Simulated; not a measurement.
# ClF3H2Si: reaction (ligand exchange), part 3 of 4

How high is the barrier for the reaction (ligand exchange)? Relax the two ends, then run a nudged elastic band between them. Meant to form: Si1–Cl6, H7–H2; to break: Si1–H2, H7–Cl6. The start is a guess near the saddle point, from which both ends are pulled out.

RHF/def2-SVP. Earlier steps stand in the parts before.

**7. Nudged elastic band**

crystal.atoms is end A as relaxed above, and neb.final_atoms is end B, turned to lie on A. With 7 inner images the band has 9 in all. The start path is listed, through a guess of the saddle.

File input.yaml:

```yaml
crystal:
  periodic: [false, false, false]
  atoms:
    - { symbol: Si, position_ang: [0.466889, 0.0, -0.254255] }
    - { symbol: H, position_ang: [0.567812, 0.0, 1.189599] }
    - { symbol: F, position_ang: [1.911935, 0.0, -0.905609] }
    - { symbol: F, position_ang: [-0.292446, 1.282343, -0.786076] }
    - { symbol: F, position_ang: [-0.292446, -1.282343, -0.786076] }
    - { symbol: Cl, position_ang: [-2.925851, 0.0, 1.575097] }
    - { symbol: H, position_ang: [-2.694392, 0.0, 2.826619] }
basis:
  gaussian: { orbitals: def2-SVP }
hamiltonian:
  xc: hf
neb:
  order_check: false
  images: 7
  f_tol: 0.05
  max_iterations: 60
  final_atoms:
    - { symbol: Si, position_ang: [-0.39442343, 4.32e-06, -0.84647742] }
    - { symbol: H, position_ang: [-0.30199047, -7.48e-06, 3.16744708] }
    - { symbol: F, position_ang: [0.52921656, 1.244e-05, 0.43078005] }
    - { symbol: F, position_ang: [-0.05428107, 1.2775891, -1.70231477] }
    - { symbol: F, position_ang: [-0.05429393, -1.2775999, -1.70229084] }
    - { symbol: Cl, position_ang: [-2.33001473, 1.777e-05, -0.31403501] }
    - { symbol: H, position_ang: [-0.65271192, -1.624e-05, 3.82618991] }
  initial_path:
    images:
      - { positions_ang: [[0.466889, 0.0, -0.254255], [0.567812, 0.0, 1.189599], [1.911935, 0.0, -0.905609], [-0.292446, 1.282343, -0.786076], [-0.292446, -1.282343, -0.786076], [-2.925851, 0.0, 1.575097], [-2.694392, 0.0, 2.826619]] }
      - { positions_ang: [[0.35244567, 0.0, -0.18803424], [0.41790804, 0.0, 1.34724061], [1.81397703, 0.0, -0.8004165], [-0.40124007, 1.28610725, -0.72347384], [-0.40124007, -1.28610725, -0.72347384], [-2.77279245, 0.0, 1.3624476], [-2.26755715, 0.0, 2.58500923]] }
      - { positions_ang: [[0.23800234, 0.0, -0.12181348], [0.26800408, 0.0, 1.50488221], [1.71601905, 0.0, -0.695224], [-0.51003413, 1.2898715, -0.66087169], [-0.51003413, -1.2898715, -0.66087169], [-2.6197339, 0.0, 1.14979819], [-1.84072231, 0.0, 2.34339945]] }
      - { positions_ang: [[0.12355901, 0.0, -0.05559273], [0.11810012, 0.0, 1.66252382], [1.61806108, 0.0, -0.5900315], [-0.6188282, 1.29363575, -0.59826953], [-0.6188282, -1.29363575, -0.59826953], [-2.46667535, 0.0, 0.93714879], [-1.41388746, 0.0, 2.10178968]] }
      - { positions_ang: [[0.00911567, 0.0, 0.01062803], [-0.03180384, 0.0, 1.82016543], [1.52010311, 0.0, -0.484839], [-0.72762227, 1.2974, -0.53566737], [-0.72762227, -1.2974, -0.53566737], [-2.3136168, 0.0, 0.72449939], [-0.98705261, 0.0, 1.8601799]] }
      - { positions_ang: [[-0.0917691, 1.08e-06, -0.20364833], [-0.0993505, -1.87e-06, 2.15698584], [1.27238147, 3.11e-06, -0.25593424], [-0.55928697, 1.29244727, -0.82732922], [-0.55929018, -1.29244998, -0.82732324], [-2.31771628, 4.44e-06, 0.46486579], [-0.90346744, -4.06e-06, 2.3516824]] }
      - { positions_ang: [[-0.19265388, 2.16e-06, -0.4179247], [-0.16689715, -3.74e-06, 2.49380625], [1.02465983, 6.22e-06, -0.02702948], [-0.39095167, 1.28749455, -1.11899107], [-0.3909581, -1.28749995, -1.11897911], [-2.32181576, 8.88e-06, 0.20523219], [-0.81988227, -8.12e-06, 2.84318491]] }
      - { positions_ang: [[-0.29353866, 3.24e-06, -0.63220106], [-0.23444381, -5.61e-06, 2.83062667], [0.7769382, 9.33e-06, 0.20187528], [-0.22261637, 1.28254182, -1.41065292], [-0.22262601, -1.28254993, -1.41063497], [-2.32591525, 1.333e-05, -0.05440141], [-0.7362971, -1.218e-05, 3.33468741]] }
      - { positions_ang: [[-0.39442343, 4.32e-06, -0.84647742], [-0.30199047, -7.48e-06, 3.16744708], [0.52921656, 1.244e-05, 0.43078005], [-0.05428107, 1.2775891, -1.70231477], [-0.05429393, -1.2775999, -1.70229084], [-2.33001473, 1.777e-05, -0.31403501], [-0.65271192, -1.624e-05, 3.82618991]] }
```

Started as:

```bash
dft run input.yaml --threads 1 --pin off --max-ram 2048MiB --backend cpu --events-out ev --progress --plain --runs-dir out
```

Output (excerpt; [...] marks lines left out):

```text
Warning: RAYON_NUM_THREADS=1 ignored (pool sized by the plan → 1); use --threads N
[...]
Functional definition: HF
[...]
861 factors; integrals over basis functions are off by at most 6.2e-4 eV
[...]
mean field -28507.36377004 eV, -1047.6262955639 hartree, gradient 2.5e-5 eV, S^2 0.000000; 0 other end points of the search recorded, 0 dependent functions left out
[...]
reference -28507.36377004 eV, -1047.6262955639 hartree; 30, 30 occupied and 58, 58 virtual orbitals, 861 factors
[...]
Atom 3 at    -0.579786     1.366313    -0.686027 Å, force    -0.003665     0.010653    -0.005845 eV/Å
Atom 4 at    -0.579800    -1.366311    -0.686077 Å, force    -0.003651    -0.010614    -0.005793 eV/Å
Atom 5 at    -2.393334    -0.000044     1.039943 Å, force    -0.008902     0.000011     0.001871 eV/Å
Atom 6 at    -0.888687     0.000035     1.665148 Å, force     0.008939    -0.000015    -0.000500 eV/Å
Dipole moment:     0.187101     0.000011     0.430039 e Å
this run last wrote the band of iteration 21 to <dir>
```

Run time: 2.1 min. Hardware: 1 thread of AMD EPYC 9R45 (Zen 5), shared host; peak memory 0.19 GiB.

**8. The band, image by image**

The 7 inner images lie between the fixed ends 0 and 8. Energy is taken from image 0, and the path length is the program's own coordinate along the band.

| image | path (Å) | energy (eV) | Si1–Cl6 (Å) | H7–H2 (Å) | Si1–H2 (Å) | H7–Cl6 (Å) | band force (eV/Å) |
| --- | --- | --- | --- | --- | --- | --- | --- |
| 0 | 0.000 | 0.0000 | 3.85 | 3.65 | 1.45 | 1.27 | - |
| 1 | 0.712 | 0.0266 | 3.63 | 2.82 | 1.45 | 1.27 | 0.001 |
| 2 | 1.424 | 0.1696 | 3.38 | 2.08 | 1.45 | 1.27 | 0.003 |
| 3 | 2.136 | 0.8691 | 2.88 | 1.50 | 1.46 | 1.29 | 0.029 |
| 4* | 2.848 | 2.6992 | 2.39 | 0.94 | 1.63 | 1.63 | 0.017 |
| 5 | 3.784 | 0.9971 | 2.08 | 0.74 | 2.28 | 2.19 | 0.030 |
| 6 | 4.719 | -0.1498 | 2.02 | 0.74 | 2.99 | 2.59 | 0.007 |
| 7 | 5.655 | -0.4315 | 2.01 | 0.75 | 3.65 | 3.33 | 0.000 |
| 8 | 6.591 | -0.4520 | 2.01 | 0.75 | 4.01 | 4.47 | - |

The star marks the climbing image.

image, energy (eV) and a bar:
```
        0      0.000 ####
        1      0.027 #####
        2      0.170 ######
        3      0.869 #############
        4      2.699 ##############################
        5      0.997 ##############
        6     -0.150 ###
        7     -0.432 
        8     -0.452
```

How the highest energy settled:

| iteration | highest image above image 0 (eV) | largest band force (eV/Å) |
| --- | --- | --- |
| 1 | 5.0281 | 29.927 |
| 3 | 2.8651 | 4.089 |
| 5 | 1.9254 | 2.082 |
| 7 | 4.0633 | 27.150 |
| 9 | 1.9281 | 6.103 |
| 11 | 1.8773 | 0.668 |
| 13 | 2.1844 | 1.530 |
| 15 | 2.8428 | 1.605 |
| 17 | 2.7193 | 0.427 |
| 19 | 2.6995 | 0.264 |
| 21 | 2.6992 | 0.030 |

The band as a trajectory file:

```xyz
7
image=0 dE=0.0000
Si    0.467    0.000   -0.254
H     0.568    0.000    1.190
F     1.912    0.000   -0.906
F    -0.292    1.282   -0.786
F    -0.292   -1.282   -0.786
Cl   -2.926    0.000    1.575
H    -2.694    0.000    2.827
7
image=1 dE=0.0266
Si    0.346    0.000   -0.178
H     0.352    0.000    1.270
F     1.834    0.000   -0.720
F    -0.370    1.285   -0.758
F    -0.370   -1.285   -0.758
Cl   -2.882    0.000    1.475
H    -2.168    0.000    2.527
7
image=2 dE=0.1696
Si    0.235    0.000   -0.087
H     0.228    0.000    1.361
F     1.739    0.000   -0.575
F    -0.470    1.287   -0.674
F    -0.470   -1.287   -0.674
Cl   -2.798    0.000    1.416
H    -1.722    0.000    2.092
7
image=3 dE=0.8691
Si    0.047    0.000   -0.005
H     0.129    0.000    1.457
F     1.581    0.000   -0.346
F    -0.576    1.304   -0.648
F    -0.576   -1.304   -0.648
Cl   -2.528    0.000    1.277
H    -1.335    0.000    1.771
7
image=4 dE=2.6992
Si   -0.231    0.000    0.012
H     0.052    0.000    1.617
F     1.362    0.000   -0.104
F    -0.580    1.366   -0.686
F    -0.580   -1.366   -0.686
Cl   -2.393    0.000    1.040
H    -0.889    0.000    1.665
7
image=5 dE=0.9971
Si   -0.428    0.000   -0.190
H     0.041    0.000    2.041
F     1.104    0.000    0.267
F    -0.464    1.376   -0.957
F    -0.464   -1.376   -0.957
Cl   -2.347    0.000    0.609
H    -0.699    0.000    2.046
7
image=6 dE=-0.1498
Si   -0.425    0.000   -0.446
H    -0.033    0.000    2.514
F     0.856    0.000    0.474
F    -0.315    1.312   -1.308
F    -0.316   -1.312   -1.309
Cl   -2.252    0.000    0.405
H    -0.773    0.000    2.529
7
image=7 dE=-0.4315
Si   -0.395    0.000   -0.678
H    -0.123    0.000    2.966
F     0.722    0.000    0.433
F    -0.193    1.280   -1.573
F    -0.193   -1.280   -1.574
Cl   -2.232    0.000    0.132
H    -0.844    0.000    3.154
7
image=8 dE=-0.4520
Si   -0.394    0.000   -0.846
H    -0.302    0.000    3.167
F     0.529    0.000    0.431
F    -0.054    1.278   -1.702
F    -0.054   -1.278   -1.702
Cl   -2.330    0.000   -0.314
H    -0.653    0.000    3.826
```

**9. Frequencies at the highest image**

The geometry is the highest inner image of the first converged band.

File input.yaml:

```yaml
crystal:
  periodic: [false, false, false]
  atoms:
    - { symbol: Si, position_ang: [-0.230867, -1.2e-05, 0.012451] }
    - { symbol: H, position_ang: [0.051715, 5.9e-05, 1.61741] }
    - { symbol: F, position_ang: [1.36226, -3.9e-05, -0.103549] }
    - { symbol: F, position_ang: [-0.579786, 1.366313, -0.686027] }
    - { symbol: F, position_ang: [-0.5798, -1.366311, -0.686077] }
    - { symbol: Cl, position_ang: [-2.393334, -4.4e-05, 1.039943] }
    - { symbol: H, position_ang: [-0.888687, 3.5e-05, 1.665148] }
basis:
  gaussian: { orbitals: def2-SVP }
hamiltonian:
  xc: hf
phonons: {}
```

Started as:

```bash
dft run input.yaml --threads 1 --pin off --max-ram 2048MiB --backend cpu --events-out ev --progress --plain --runs-dir out
```

Output (excerpt; [...] marks lines left out):

```text
Warning: RAYON_NUM_THREADS=1 ignored (pool sized by the plan → 1); use --threads N
[...]
[... 1 set-up line as earlier in the session ...]
[...]
864 factors; integrals over basis functions are off by at most 4.7e-4 eV
[...]
mean field -28504.66463413 eV, -1047.5271041485 hartree, gradient 2.4e-5 eV, S^2 0.000000; 0 other end points of the search recorded, 0 dependent functions left out
[...]
reference -28504.66463413 eV, -1047.5271041485 hartree; 30, 30 occupied and 58, 58 virtual orbitals, 864 factors
[...]
864 factors; integrals over basis functions are off by at most 4.7e-4 eV
[...]
WARN: phonons: modes at or below zero, which the zero-point energy, F, S and C_V leave out: 1, the lowest at -1338.35 cm⁻¹. A minimum has none, and a first-order saddle one
[...]
Atom 3 at    -0.579786     1.366313    -0.686027 Å, force    -0.003475     0.010676    -0.005866 eV/Å
Atom 4 at    -0.579800    -1.366311    -0.686077 Å, force    -0.003461    -0.010626    -0.005808 eV/Å
Atom 5 at    -2.393334    -0.000044     1.039943 Å, force    -0.008927     0.000012     0.001879 eV/Å
Atom 6 at    -0.888687     0.000035     1.665148 Å, force     0.008925    -0.000015    -0.000481 eV/Å
Dipole moment:     0.187094     0.000012     0.430039 e Å
Vibrations: -1338.35 157.56 173.77 297.79 308.08 430.03 433.78 458.49 875.72 979.43 1073.64 1128.36 1317.92 1760.61 2258.19 cm⁻¹, zero-point energy 0.722417 eV
```

Wall time 29 s (1 thread of AMD EPYC 9R45 (Zen 5), shared host); peak memory 0.18 GiB.

Of 15 modes, 1 is imaginary by more than 30 cm⁻¹ (1338i cm⁻¹).

**10. Another band, settings changed**

crystal.atoms is end A as relaxed above, and neb.final_atoms is end B, turned to lie on A. With 7 inner images the band has 9 in all. The start path is listed, through a guess of the saddle.

File input.yaml:

```yaml
crystal:
  periodic: [false, false, false]
  atoms:
    - { symbol: Si, position_ang: [0.466889, 0.0, -0.254255] }
    - { symbol: H, position_ang: [0.567812, 0.0, 1.189599] }
    - { symbol: F, position_ang: [1.911935, 0.0, -0.905609] }
    - { symbol: F, position_ang: [-0.292446, 1.282343, -0.786076] }
    - { symbol: F, position_ang: [-0.292446, -1.282343, -0.786076] }
    - { symbol: Cl, position_ang: [-2.925851, 0.0, 1.575097] }
    - { symbol: H, position_ang: [-2.694392, 0.0, 2.826619] }
basis:
  gaussian: { orbitals: def2-SVP }
hamiltonian:
  xc: hf
neb:
  order_check: false
  images: 7
  f_tol: 0.05
  max_iterations: 6
  final_atoms:
    - { symbol: Si, position_ang: [-0.39442343, 4.32e-06, -0.84647742] }
    - { symbol: H, position_ang: [-0.30199047, -7.48e-06, 3.16744708] }
    - { symbol: F, position_ang: [0.52921656, 1.244e-05, 0.43078005] }
    - { symbol: F, position_ang: [-0.05428107, 1.2775891, -1.70231477] }
    - { symbol: F, position_ang: [-0.05429393, -1.2775999, -1.70229084] }
    - { symbol: Cl, position_ang: [-2.33001473, 1.777e-05, -0.31403501] }
    - { symbol: H, position_ang: [-0.65271192, -1.624e-05, 3.82618991] }
  initial_path:
    images:
      - { positions_ang: [[0.466889, 0.0, -0.254255], [0.567812, 0.0, 1.189599], [1.911935, 0.0, -0.905609], [-0.292446, 1.282343, -0.786076], [-0.292446, -1.282343, -0.786076], [-2.925851, 0.0, 1.575097], [-2.694392, 0.0, 2.826619]] }
      - { positions_ang: [[0.35244567, 0.0, -0.18803424], [0.41790804, 0.0, 1.34724061], [1.81397703, 0.0, -0.8004165], [-0.40124007, 1.28610725, -0.72347384], [-0.40124007, -1.28610725, -0.72347384], [-2.77279245, 0.0, 1.3624476], [-2.26755715, 0.0, 2.58500923]] }
      - { positions_ang: [[0.23800234, 0.0, -0.12181348], [0.26800408, 0.0, 1.50488221], [1.71601905, 0.0, -0.695224], [-0.51003413, 1.2898715, -0.66087169], [-0.51003413, -1.2898715, -0.66087169], [-2.6197339, 0.0, 1.14979819], [-1.84072231, 0.0, 2.34339945]] }
      - { positions_ang: [[0.12355901, 0.0, -0.05559273], [0.11810012, 0.0, 1.66252382], [1.61806108, 0.0, -0.5900315], [-0.6188282, 1.29363575, -0.59826953], [-0.6188282, -1.29363575, -0.59826953], [-2.46667535, 0.0, 0.93714879], [-1.41388746, 0.0, 2.10178968]] }
      - { positions_ang: [[0.00911567, 0.0, 0.01062803], [-0.03180384, 0.0, 1.82016543], [1.52010311, 0.0, -0.484839], [-0.72762227, 1.2974, -0.53566737], [-0.72762227, -1.2974, -0.53566737], [-2.3136168, 0.0, 0.72449939], [-0.98705261, 0.0, 1.8601799]] }
      - { positions_ang: [[-0.0917691, 1.08e-06, -0.20364833], [-0.0993505, -1.87e-06, 2.15698584], [1.27238147, 3.11e-06, -0.25593424], [-0.55928697, 1.29244727, -0.82732922], [-0.55929018, -1.29244998, -0.82732324], [-2.31771628, 4.44e-06, 0.46486579], [-0.90346744, -4.06e-06, 2.3516824]] }
      - { positions_ang: [[-0.19265388, 2.16e-06, -0.4179247], [-0.16689715, -3.74e-06, 2.49380625], [1.02465983, 6.22e-06, -0.02702948], [-0.39095167, 1.28749455, -1.11899107], [-0.3909581, -1.28749995, -1.11897911], [-2.32181576, 8.88e-06, 0.20523219], [-0.81988227, -8.12e-06, 2.84318491]] }
      - { positions_ang: [[-0.29353866, 3.24e-06, -0.63220106], [-0.23444381, -5.61e-06, 2.83062667], [0.7769382, 9.33e-06, 0.20187528], [-0.22261637, 1.28254182, -1.41065292], [-0.22262601, -1.28254993, -1.41063497], [-2.32591525, 1.333e-05, -0.05440141], [-0.7362971, -1.218e-05, 3.33468741]] }
      - { positions_ang: [[-0.39442343, 4.32e-06, -0.84647742], [-0.30199047, -7.48e-06, 3.16744708], [0.52921656, 1.244e-05, 0.43078005], [-0.05428107, 1.2775891, -1.70231477], [-0.05429393, -1.2775999, -1.70229084], [-2.33001473, 1.777e-05, -0.31403501], [-0.65271192, -1.624e-05, 3.82618991]] }
```

Started as:

```bash
dft run input.yaml --threads 1 --pin off --max-ram 2048MiB --backend cpu --events-out ev --progress --plain --runs-dir out
```

Output:

```text
Warning: RAYON_NUM_THREADS=1 ignored (pool sized by the plan → 1); use --threads N
[... 4 set-up lines as earlier in the session ...]
861 factors; integrals over basis functions are off by at most 6.2e-4 eV
mean field evaluation 1: about -28504.4156 eV, gradient 3.9e1 eV
mean field evaluation 2: about -28504.4320 eV, gradient 3.9e1 eV
mean field evaluation 4: about -28507.3424 eV, gradient 2.2e0 eV
mean field evaluation 8: about -28507.3638 eV, gradient 6.5e-5 eV
mean field -28507.36377004 eV, -1047.6262955639 hartree, gradient 2.5e-5 eV, S^2 0.000000; 0 other end points of the search recorded, 0 dependent functions left out
[... 4 lines left out ...]
mean field -28507.81579055 eV, -1047.6429070112 hartree, gradient 4.2e-5 eV, S^2 0.000000; 0 other end points of the search recorded, 0 dependent functions left out
[... 2 lines left out ...]
NEB end point (image 0): max|allowed force component| = 2.064e-2 eV/Å (the criterion of neb.relax_end_points is 1.000e-2)
NEB end point (image 8): max|allowed force component| = 1.665e-2 eV/Å (the criterion of neb.relax_end_points is 1.000e-2)
[... 2 lines left out ...]
mean field -28507.21000875 eV, -1047.6206449407 hartree, gradient 2.8e-5 eV, S^2 0.000000; 0 other end points of the search recorded, 0 dependent functions left out
[... 3 lines left out ...]
mean field -28506.52798096 eV, -1047.5955808815 hartree, gradient 1.7e-5 eV, S^2 0.000000; 0 other end points of the search recorded, 0 dependent functions left out
[... 3 lines left out ...]
mean field -28504.87883807 eV, -1047.5349759982 hartree, gradient 3.5e-5 eV, S^2 0.000000; 0 other end points of the search recorded, 0 dependent functions left out
[... 4 lines left out ...]
mean field -28502.53291967 eV, -1047.4487650870 hartree, gradient 1.7e-5 eV, S^2 0.000000; 0 other end points of the search recorded, 0 dependent functions left out
[... 3 lines left out ...]
mean field -28502.47072586 eV, -1047.4464795067 hartree, gradient 1.2e-5 eV, S^2 0.000000; 0 other end points of the search recorded, 0 dependent functions left out
[... 3 lines left out ...]
mean field -28502.33566322 eV, -1047.4415160462 hartree, gradient 1.8e-5 eV, S^2 0.000000; 0 other end points of the search recorded, 0 dependent functions left out
[... 4 lines left out ...]
mean field -28505.55725573 eV, -1047.5599073874 hartree, gradient 8.4e-6 eV, S^2 0.000000; 0 other end points of the search recorded, 0 dependent functions left out
[... from here on, the SCF cycles and remarks between the steps are left out, and one step in 2 is shown ...]
NEB iter   1: max|band force component| = 2.993e1 eV/Å  barrier→ = 5.0281 eV  barrier← = 5.4801 eV  Δτ_max = 0.2000 Å  (293 SCF iters)
NEB iter   2: max|band force component| = 1.115e1 eV/Å  barrier→ = 3.5394 eV  barrier← = 3.9915 eV  Δτ_max = 0.2000 Å  (213 SCF iters)
NEB iter   4: max|band force component| = 2.467e0 eV/Å  barrier→ = 2.3609 eV  barrier← = 2.8129 eV  Δτ_max = 0.1991 Å  (209 SCF iters)
NEB iter   6: max|band force component| = 7.019e-1 eV/Å  barrier→ = 2.1033 eV  barrier← = 2.5554 eV  Δτ_max = 0.2000 Å  (212 SCF iters)
[...]
this run last wrote the band of iteration 6 to <dir>
Error: NEB band did not converge after 6 iterations: max|band force component| = 7.02e-1 eV/Å (threshold 5.0e-2); raise `neb.max_iterations` in a new run, which can start from the last band evaluated (`neb.initial_path`, with `crystal.atoms` and `neb.final_atoms` set to its first and last images), add images, or start from endpoints closer to local minima. Where this run's directory can be resumed (`checkpoint.write`), a resume goes on for up to `neb.max_iterations` more; to start a new run from the last band, take its images' positions from the `neb_iteration` event of iteration 6 (`data.images[].positions_ang`), in the event stream of the run that computed that iteration (not this run's, if it was resumed behind it). With `checkpoint.write`, `steps/00-neb/state/checkpoint.json` in the run directory holds the last saved band, under `neb.evaluated.images[].positions_ang` (a band under a hybrid functional on support functions is neither saved nor resumed: `neb.initial_path` says where its path is): check the last entry of `neb.iterations` there, which is earlier than 6 if that iteration was not saved or its write failed. If the band's step has no `state` directory and holds `state.next`, a write was cut short, and the file is under `state.next` instead (behind a loss of power it can be under `state.prev`)
this run wrote the band of iteration 6 to <dir> as well, whether or not its events were kept: a new run's `neb.initial_path` can list its `images[].positions_ang`
a run's events are kept only if it was started with --events-out <file>, and are in that file
```

Run time: 35 s. Hardware: 1 thread of AMD EPYC 9R45 (Zen 5), shared host; peak memory 0.19 GiB.

**11. Images and barrier**

The run ended unconverged after 6 band iterations. The table shows its last band, which is no minimum-energy path. Images 0 and 8 are the ends. Energies count from image 0; the path length is the program's own measure over all atoms.

| image | path (Å) | energy (eV) | Si1–Cl6 (Å) | H7–H2 (Å) | Si1–H2 (Å) | H7–Cl6 (Å) | band force (eV/Å) |
| --- | --- | --- | --- | --- | --- | --- | --- |
| 0 | 0.000 | 0.0000 | 3.85 | 3.65 | 1.45 | 1.27 | - |
| 1 | 0.841 | 0.0406 | 3.57 | 2.68 | 1.45 | 1.27 | 0.046 |
| 2 | 1.681 | 0.3304 | 3.17 | 1.82 | 1.45 | 1.28 | 0.162 |
| 3 | 2.522 | 2.1033 | 2.51 | 1.25 | 1.54 | 1.39 | 0.537 |
| 4 | 3.363 | 1.6852 | 2.13 | 0.75 | 1.91 | 2.09 | 0.702 |
| 5 | 4.205 | 0.4097 | 2.03 | 0.73 | 2.57 | 2.41 | 0.288 |
| 6 | 5.046 | -0.3050 | 2.01 | 0.74 | 3.23 | 2.80 | 0.218 |
| 7 | 5.888 | -0.4381 | 2.01 | 0.75 | 3.93 | 3.42 | 0.165 |
| 8 | 6.730 | -0.4520 | 2.01 | 0.75 | 4.01 | 4.47 | - |

image, energy (eV) and a bar:
```
        0      0.000 #####
        1      0.041 ######
        2      0.330 #########
        3      2.103 ##############################
        4      1.685 #########################
        5      0.410 ##########
        6     -0.305 ##
        7     -0.438 
        8     -0.452
```

[end of part 3 of 4]
